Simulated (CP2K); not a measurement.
# GFN1-xTB run of C2H4AlCl (SMILES C=[C]([AlH2])Cl), part 2 of 2

CP2K 2026.2. Earlier steps stand in the parts before.

**3. The distorted shape**

File molecule.xyz:

```xyz
8

C     -1.184377     0.619203    -0.135033
C     -0.251564    -0.169244    -0.582639
Al     1.223466    -0.495577     0.519706
Cl    -0.172689    -0.608059    -2.228743
H     -2.198277     0.915256    -0.646523
H     -1.381787     0.921059     1.032435
H      1.392989    -0.041145     2.072204
H      2.636077    -1.230325    -0.027518
```

File mol.inp:

```
&GLOBAL
    PROJECT_NAME mol
    RUN_TYPE ENERGY
    PRINT_LEVEL MEDIUM
&END

&FORCE_EVAL
    METHOD QUICKSTEP
    &DFT
        &QS
            METHOD XTB
            EPS_DEFAULT 1.0E-10
            &XTB
                GFN_TYPE TBLITE
                &TBLITE
                    METHOD GFN1
                &END
                CHECK_ATOMIC_CHARGES F
            &END
        &END
        &POISSON
            PERIODIC NONE
            POISSON_SOLVER ANALYTIC
        &END
        &SCF
            SCF_GUESS ATOMIC
            EPS_SCF 1.0E-07
            MAX_SCF 150
            ADDED_MOS 4
            &DIAGONALIZATION
                ALGORITHM STANDARD
            &END
            &MIXING
                METHOD DIRECT_P_MIXING
                ALPHA 0.4
            &END
            &SMEAR ON
                METHOD FERMI_DIRAC
                ELECTRONIC_TEMPERATURE [K] 300
            &END
        &END
        &PRINT
            &MOMENTS
                PERIODIC F
                REFERENCE COM
                MAX_MOMENT 1
            &END
            &MO ON
                ENERGIES T
                OCCUPATION_NUMBERS T
                NDIGITS 6
                &EACH
                    QS_SCF 0
                &END
                ADD_LAST NUMERIC
            &END
            &HIRSHFELD OFF
            &END
        &END
    &END
    &SUBSYS
        &CELL
            ABC 20.8 18.2 20.3
            PERIODIC NONE
        &END
        &TOPOLOGY
            COORD_FILE_NAME molecule.xyz
            COORD_FILE_FORMAT XYZ
            &CENTER_COORDINATES
            &END
        &END
    &END
&END
```

The run is started by

```console
$ OMP_NUM_THREADS=1 cp2k.psmp mol.inp > mol.out
```

Log:

```text
CP2K| version string:                                       CP2K version 2026.2
 CP2K| Input file name                                                   mol.inp

 GLOBAL| Basis set file name                                           BASIS_SET
 GLOBAL| Potential file name                                           POTENTIAL
 GLOBAL| Coordinate file name                                       molecule.xyz
 GLOBAL| Method name                                                        CP2K
 GLOBAL| Project name                                                        mol
 GLOBAL| Run type                                                         ENERGY
 GLOBAL| FFT library                                                       FFTW3
 GLOBAL| Diagonalization library                                       ScaLAPACK
 GLOBAL| Global print level                                               MEDIUM
 GLOBAL| Total number of message passing processes                             1
 GLOBAL| Number of threads for this process                                    1
 GLOBAL| CPU model name                                                  UNKNOWN

 CELL| Volume [angstrom^3]:                                          7684.768000
 CELL| Vector a [angstrom]:      20.800     0.000     0.000   |a| =    20.800000
 CELL| Vector b [angstrom]:       0.000    18.200     0.000   |b| =    18.200000
 CELL| Vector c [angstrom]:       0.000     0.000    20.300   |c| =    20.300000
 CELL| Angle (b,c), alpha [degree]:                                    90.000000
 CELL| Angle (a,c), beta  [degree]:                                    90.000000
 CELL| Angle (a,b), gamma [degree]:                                    90.000000
 CELL| Numerically orthorhombic:                                             YES
 CELL| Periodicity                                                          NONE

 GENERATE|  Preliminary Number of Bonds generated:                             0
 GENERATE|  Achieved consistency in connectivity generation.

                  #####   #####        #     #   #     #       #
                 #     # #     #      #    ##### #     #   # #####  ####
                 #     # #           #       #   ###   #       #   #    #
                 #     #  #####     #        #   #  #  #   #   #   ######
                 #   # #       #   #         #   #   # #   #   #   #
                 #    #  #     #  #          #   #  #  # # #   #    #   #
                  #### #  #####  #           #   ###   ##  #   #     ###

                                   GFN1-xTB
                                 Version 0.0

 xTB| Parameter file                                             xTB1_parameters
 xTB| Basis expansion STO-NG                                                   6
 xTB| Basis expansion STO-NG for Hydrogen                                      4
 xTB| Repulsive pair potential accuracy                               0.1000E-09
 xTB| Repulsive enhancement factor                                      0.000000
 xTB| Halogen interaction potential                                            T
 xTB| Halogen interaction potential cutoff radius                         20.000
 xTB| Nonbonded interactions                                                   F
 xTB| vdW potential type:                                              DFTD3(BJ)
 xTB| D3 Dispersion: Parameter                                         dftd3.dat
 xTB| Huckel constants ks kp kd                        1.850     2.250     2.000
 xTB| Huckel constants ksp k2sh                                  2.080     2.850
 xTB| Mataga-Nishimoto exponent                                            2.000
 xTB| Repulsion potential exponent                                         1.500
 xTB| Coordination number scaling kcn(s) kcn(p) kc     0.006    -0.003    -0.005
 xTB| Electronegativity scaling                                           -0.007
 xTB| Halogen potential scaling kxr kx2                          1.300     0.440
 xTB| SCC mixer:                                                       AUTO
 xTB| tblite accuracy:                                                 1.000E+00
 xTB| tblite SCC mixer damping:                                            0.400
 xTB| tblite SCC mixer iterations:                                           250
 xTB| tblite SCC mixer memory:                                               250
 xTB| tblite SCC mixer solver:                                         GVD
 xTB| tblite SCC mixer omega0:                                         1.000E-02
 xTB| tblite SCC mixer min weight:                                     1.000E+00
 xTB| tblite SCC mixer max weight:                                     1.000E+05
 xTB| tblite SCC mixer weight factor:                                  1.000E-02

 ATOMIC KIND INFORMATION

  1. Atomic kind: C                                     Number of atoms:       2

     Orbital Basis Set                                                 C _STO-6G

       Number of orbital shell sets:                                           2
       Number of orbital shells:                                               2
       Number of primitive Cartesian functions:                               12
       Number of Cartesian basis functions:                                    4
       Number of spherical basis functions:                                    4
       Norm type:                                                              3

     AE Potential information for                                         Carbon
       Gaussian exponent of the core charge distribution:               3.373250
       Electronic configuration (s p d ...):                       2   2   0   0

  2. Atomic kind: Al                                    Number of atoms:       1

     Orbital Basis Set                                                 Al_STO-6G

       Number of orbital shell sets:                                           3
       Number of orbital shells:                                               3
       Number of primitive Cartesian functions:                               16
       Number of Cartesian basis functions:                                   10
       Number of spherical basis functions:                                    9
       Norm type:                                                              3

     AE Potential information for                                      Aluminium
       Gaussian exponent of the core charge distribution:               1.436369
       Electronic configuration (s p d ...):                       2   1   0   0

  3. Atomic kind: Cl                                    Number of atoms:       1

     Orbital Basis Set                                                 Cl_STO-6G

       Number of orbital shell sets:                                           3
       Number of orbital shells:                                               3
       Number of primitive Cartesian functions:                               16
       Number of Cartesian basis functions:                                   10
       Number of spherical basis functions:                                    9
       Norm type:                                                              3

     AE Potential information for                                       Chlorine
       Gaussian exponent of the core charge distribution:               2.040608
       Electronic configuration (s p d ...):                       2   5   0   0

  4. Atomic kind: H                                     Number of atoms:       4

     Orbital Basis Set                                                 H _STO-7G

       Number of orbital shell sets:                                           2
       Number of orbital shells:                                               2
       Number of primitive Cartesian functions:                               11
       Number of Cartesian basis functions:                                    2
       Number of spherical basis functions:                                    2
       Norm type:                                                              3

     AE Potential information for                                       Hydrogen
       Gaussian exponent of the core charge distribution:              12.500000
       Electronic configuration (s p d ...):                       1   0   0   0

 MOLECULE KIND INFORMATION

 All atoms are their own molecule, skipping detailed information

 TOTAL NUMBERS AND MAXIMUM NUMBERS

  Total number of            - Atomic kinds:                                   4
                             - Atoms:                                          8
                             - Shell sets:                                    18
                             - Shells:                                        18
                             - Primitive Cartesian functions:                100
                             - Cartesian basis functions:                     36
                             - Spherical basis functions:                     34

  Maximum angular momentum of the orbital basis functions:                     2

 MODULE QUICKSTEP: ATOMIC COORDINATES IN ANGSTROM

   Atom Kind Element         X             Y             Z       Z(eff)     Mass
      1    1 C     6      8.996723      9.873836     10.093237   4.0000  12.0107
      2    1 C     6      9.929536      9.085389      9.645631   4.0000  12.0107
      3    2 Al   13     11.404566      8.759056     10.747976   3.0000  26.9815
[... 4 lines of this table left out ...]
      8    4 H     1     12.817177      8.024308     10.200752   1.0000   1.0079

 SCF PARAMETERS         Density guess:                                    ATOMIC
                        --------------------------------------------------------
                        max_scf:                                             150
                        max_scf_history:                                       0
                        max_diis:                                              4
                        --------------------------------------------------------
                        eps_scf:                                        1.00E-07
                        eps_scf_history:                                0.00E+00
                        eps_diis:                                       1.00E-01
                        eps_eigval:                                     1.00E-05
                        --------------------------------------------------------
                        level_shift [a.u.]:                             0.000000
                        added MOs                                        23    0
                        --------------------------------------------------------
                        Mixing method:                           DIRECT_P_MIXING
                        --------------------------------------------------------
                        Smear method:                                FERMI_DIRAC
                        Electronic temperature [K]:                        300.0
                        Electronic temperature [a.u.]:                  9.50E-04
                        Accuracy threshold:                             1.00E-10
                        --------------------------------------------------------
                        No outer SCF

 PW_GRID| Information for grid number                                          1
 PW_GRID| Cutoff [a.u.]                                                      1.0
 PW_GRID| spherical cutoff:                                                   NO
 PW_GRID|   Bounds   1             -9       8                Points:          18
 PW_GRID|   Bounds   2             -7       7                Points:          15
 PW_GRID|   Bounds   3             -9       8                Points:          18
 PW_GRID| Volume element (a.u.^3)   10.67         Volume (a.u.^3)     51859.3857
 PW_GRID| Grid span                                                    FULLSPACE

 POISSON| Solver                                                        ANALYTIC
 POISSON| Periodicity                                                       NONE

 Extrapolation method: initial_guess

 Number of electrons:                                                         22
 Number of occupied orbitals:                                                 11
 Number of molecular orbitals:                                                34

 Number of orbital functions:                                                 34
 Number of independent orbital functions:                                     34

 SCF WAVEFUNCTION OPTIMIZATION

  Step     Update method      Time    Convergence         Total energy    Change
  ------------------------------------------------------------------------------
     1 TBLite/Diag 0.40E+00    0.0     0.30011168       -11.8153913758 -1.18E+01
     2 TBLite/Diag 0.40E+00    0.0     0.14288134       -11.8432594023 -2.79E-02
     3 TBLite/Diag 0.40E+00    0.0     0.04793207       -11.8455648415 -2.31E-03
     4 TBLite/Diag 0.40E+00    0.0     0.00672315       -11.8456210493 -5.62E-05
     5 TBLite/Diag 0.40E+00    0.0     0.00090787       -11.8456218176 -7.68E-07
     6 TBLite/Diag 0.40E+00    0.0     0.00017078       -11.8456218283 -1.07E-08
     7 TBLite/Diag 0.40E+00    0.0     0.00003161       -11.8456218296 -1.26E-09
     8 TBLite/Diag 0.40E+00    0.0     0.00000887       -11.8456218296 -6.63E-11
     9 TBLite/Diag 0.40E+00    0.0     0.00000278       -11.8456218296 -3.15E-12
    10 TBLite/Diag 0.40E+00    0.0     0.00000074       -11.8456218296 -3.50E-13
    11 TBLite/Diag 0.40E+00    0.0     0.00000003       -11.8456218296  5.33E-15

  *** SCF run converged in    11 steps ***

  Core Hamiltonian energy:                                    -11.95003585692964
  Repulsive potential energy:                                   0.10023124985405
  Electrostatic energy:                                         0.00675463791272
  Self-consistent dispersion energy:                            0.00000000000000
  Non-self consistent dispersion energy:                       -0.00257186045843
  Correction for halogen bonding:                               0.00000000000000
  Electronic entropic energy:                                  -0.00000000000000
  Fermi energy:                                                -0.29529056874531

  Total energy:                                               -11.84562182962130
  Total energy (extrapolated to T->0):                        -11.84562182962130

 MULLIKEN POPULATION ANALYSIS

  # Atom   Element   Kind        Atomic population                    Net charge
       1     C          1                 4.062522                     -0.062522
       2     C          1                 3.990341                      0.009659
       3     Al         2                 2.668621                      0.331379
[... 4 lines of this table left out ...]
       8     H          4                 1.153071                     -0.153071
 # Total charge                          22.000000                      0.000000

 TB_DIPOLE| Dipole type                                             non-periodic
 TB_DIPOLE| Ref. Point [Bohr]      19.45030346      16.88402555      17.84247490
 TB_DIPOLE| Moment [a.u.]          -0.42448319       0.15420346       0.05315421
 TB_DIPOLE| Moment [Debye]         -1.07892856       0.39194607       0.13510451
 TB_DIPOLE| Derivative [a.u.]       0.00000000       0.00000000       0.00000000

 MO| EIGENVALUES AND OCCUPATION NUMBERS
 MO|
 MO|  Index      Eigenvalue [a.u.]        Eigenvalue [eV]             Occupation
 MO|      1              -0.927622             -25.241876               2.000000
 MO|      2              -0.655667             -17.841607               2.000000
 MO|      3              -0.596458             -16.230459               2.000000
[... 30 lines of this table left out ...]
 MO|     34               0.980987              26.694011               0.000000
 MO| Sum:                                                              22.000000
 MO| E(Fermi):           -0.295291 a.u.         -8.035265 eV
 MO| Band gap:            0.162422 a.u.          4.419737 eV

 ENERGY| Total FORCE_EVAL ( QS ) energy [hartree]            -11.845621829621297

 MEMORY| Estimated peak process memory [MiB]                                 144

 -------------------------------------------------------------------------------
 ----                             MULTIGRID INFO                            ----
 -------------------------------------------------------------------------------
 total grid count     :          3080              cutoff [a.u.]            1.00

 -------------------------------------------------------------------------------
 -                                                                             -
 -                                T I M I N G                                  -
 -                                                                             -
 -------------------------------------------------------------------------------
 SUBROUTINE                       CALLS  ASD         SELF TIME        TOTAL TIME
                                MAXIMUM       AVERAGE  MAXIMUM  AVERAGE  MAXIMUM
 CP2K                                 1  1.0    0.003    0.003    0.031    0.031
 qs_energies                          1  2.0    0.000    0.000    0.021    0.021
 scf_env_do_scf                       1  3.0    0.000    0.000    0.018    0.018
 scf_env_do_scf_inner_loop           11  4.0    0.001    0.001    0.018    0.018
 qs_scf_new_mos                      11  5.0    0.000    0.000    0.014    0.014
 calculate_dm_sparse                 12  6.0    0.000    0.000    0.008    0.008
 cp_dbcsr_plus_fm_fm_t               12  7.0    0.000    0.000    0.008    0.008
 dbcsr_multiply_generic              12  8.0    0.000    0.000    0.006    0.006
 qs_init_subsys                       1  2.0    0.002    0.002    0.005    0.005
 eigensolver                         12  6.0    0.000    0.000    0.003    0.003
 make_m2s                            24  9.0    0.000    0.000    0.003    0.003
 copy_dbcsr_to_fm                    23  6.3    0.000    0.000    0.003    0.003
 dbcsr_complete_redistribute         47  8.2    0.001    0.001    0.003    0.003
 qs_diis_b_step                      10  6.0    0.000    0.000    0.002    0.002
 cp_fm_syevd                         12  7.0    0.002    0.002    0.002    0.002
 -------------------------------------------------------------------------------

 -------------------------------------------------------------------------------
```

It took 0.28 s on 1 thread of Arm Neoverse V1, shared host.

**4. Results**

What follows sums up all 2 parts.

Level: GFN1-xTB.

| quantity | value |
| --- | --- |
| first shape: total energy | -11.86158 Eh |
| first shape: dipole moment (from atomic charges alone) | 1.02 D |
| first shape: HOMO energy | -11.46 eV |
| first shape: LUMO energy | -6.84 eV |
| first shape: HOMO–LUMO gap | 4.62 eV |
| distorted shape: total energy | -11.84562 Eh |
| distorted shape: dipole moment (from atomic charges alone) | 1.16 D |
| distorted shape: HOMO energy | -11.56 eV |
| distorted shape: LUMO energy | -7.14 eV |
| distorted shape: HOMO–LUMO gap | 4.42 eV |
| energy change with the atoms displaced | 0.434 eV |

In words: With the atoms displaced the energy rises by 0.43 eV (10.0 kcal/mol). The first shape isn't relaxed at this level, so the change isn't measured from a minimum. The dipole (first shape) comes from point charges on the atoms alone, without atomic dipoles, so it is partial. The dipole (distorted shape) comes from point charges on the atoms alone, without atomic dipoles, so it is partial.
